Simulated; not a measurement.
# HfH2: a trial structure relaxed

Where does this trial cell of HfH2 go when cell and atoms are let free?

Program: an electronic-structure code. Level of theory: DFT PBE, scalar-relativistic, plane waves, PAW. These are calculated values, not measurements.

## 1. The system as given

It takes space group P4mm (No. 99, tetragonal). The conventional cell has a = 4.062 Å, b = 4.062 Å, c = 5.176 Å, α = 90.00°, β = 90.00°, γ = 90.00°. Hf (site symmetry 4mm) has 4 H at 2.04 Å as nearest neighbours. Hf (site symmetry 4mm) has 8 H at 2.43 Å as nearest neighbours. H (site symmetry m) is surrounded by 3 H at 1.66 to 1.70 Å and 1 Hf at 2.04 Å.

Structure file:

```cif
data_structure
_symmetry_space_group_name_H-M 'P4mm'
_symmetry_Int_Tables_number 99
_cell_length_a 4.0618
_cell_length_b 4.0618
_cell_length_c 5.1763
_cell_angle_alpha 90.000
_cell_angle_beta 90.000
_cell_angle_gamma 90.000
_cell_volume 85.40
loop_
_atom_site_label
_atom_site_type_symbol
_atom_site_symmetry_multiplicity
_atom_site_Wyckoff_symbol
_atom_site_fract_x
_atom_site_fract_y
_atom_site_fract_z
_atom_site_occupancy
Hf1 Hf 1 b 0.50000 0.50000 0.42330 1
Hf2 Hf 1 a 0.00000 0.00000 0.94403 1
H1 H 4 f 0.20390 0.50000 0.74231 1
```

A structure generator made this guess: random cell by space group and Wyckoff sites (P4mm, No. 99). Lengths come from tabulated atomic sizes and are only a guess.

## 2. Probe: one point on a coarse mesh

Contents of input.yaml:

```yaml
crystal:
  lattice:
    - [4.06178107, 0.0, 0.0]
    - [0.0, 4.06178107, 0.0]
    - [0.0, 0.0, 5.17632729]
  atoms:
    - { symbol: Hf, position: [0.5, 0.5, 0.42329513] }
    - { symbol: Hf, position: [0.0, 0.0, 0.94402802] }
    - { symbol: H, position: [0.20390359, 0.5, 0.7423132] }
    - { symbol: H, position: [0.79609641, 0.5, 0.7423132] }
    - { symbol: H, position: [0.5, 0.20390359, 0.7423132] }
    - { symbol: H, position: [0.5, 0.79609641, 0.7423132] }
basis:
  ecutwfc: 420
kpoints:
  mp_grid: { grid: [4, 4, 4] }
hamiltonian:
  xc: pbe
scf:
  occupations: { method: gaussian, width: 0.1 }
  lower_state_search: "off"
output:
  forces: true
  stress: true
  eigenvalues: true
```

Started as:

```sh
> dft run input.yaml --threads 1 --pin off --max-ram 2560MiB --backend cpu --events-out ev --progress --plain --runs-dir out
```

The log of the run, shortened:

```text
Warning: RAYON_NUM_THREADS=1 ignored (pool sized by the plan → 1); use --threads N
[...]
Pseudopotentials: kind: paw
Pseudopotential: Hf, paw, valence charge 26, recommended cutoff 420 eV (normal), Hf.paw
Pseudopotential: H, paw, valence charge 1, recommended cutoff 420 eV (normal), H.paw
Functional definition: PBE
[...]
Crystal: 6 atoms, lattice volume = 85.399 Å³
Basis set: ecut = 420 eV, 1657 PW (Γ), exchange–correlation on 60×60×72 points (8 copies of the dense FFT grid, shifted against one another)
Bands: 34, of which v1, the nominal top of the filled ones, is band 28 counted from 1 (27 counted from 0)
Symmetry: 8 space group operations
Space group: P4mm (ITA 99), of the structure as read, at distance tolerance 4.4e-5 Å
[...]
SCF converged after 9 iterations
Free energy (F): -31502.768583 eV
[...]
E sigma→0 (E₀):  -31502.766545 eV
Entropy (-TS):   -0.004076 eV (-0.679 meV/atom)
Fermi energy:    9.915210 eV
[...]
--- Forces (eV/Å), atoms counted from 1 ---
  atom   1  Hf     0.00000000     0.00000000     0.38245396
  atom   2  Hf    -0.00000000     0.00000000    -0.89664228
  atom   3  H      0.03954108     0.00000000     0.12853563
  atom   4  H     -0.03954108     0.00000000     0.12853563
  atom   5  H      0.00000000     0.03954108     0.12853563
  atom   6  H      0.00000000    -0.03954108     0.12853563
[...]
--- Stress (GPa, compression-positive) ---
      -19.248754      -0.000000      -0.000000
       -0.000000     -19.248754      -0.000000
       -0.000000      -0.000000     -20.418994
  P = ⅓ Tr σ = -19.6388 GPa (-196.388 kbar)
--- Band table (eV; the first three rows and the last of 18) ---
[...]
```

Run time: 5.1 s. Hardware: 1 thread of Intel Xeon Platinum 8259CL at 2.50GHz (Skylake/Cascade Lake), shared host; peak memory 0.37 GiB.

The probe gives pressure -19.6 GPa, largest force 0.90 eV/Å, gap on this mesh none (metal). A guess like this is first relaxed loosely on the coarse mesh.

(Part 1 of 3 ends here.)
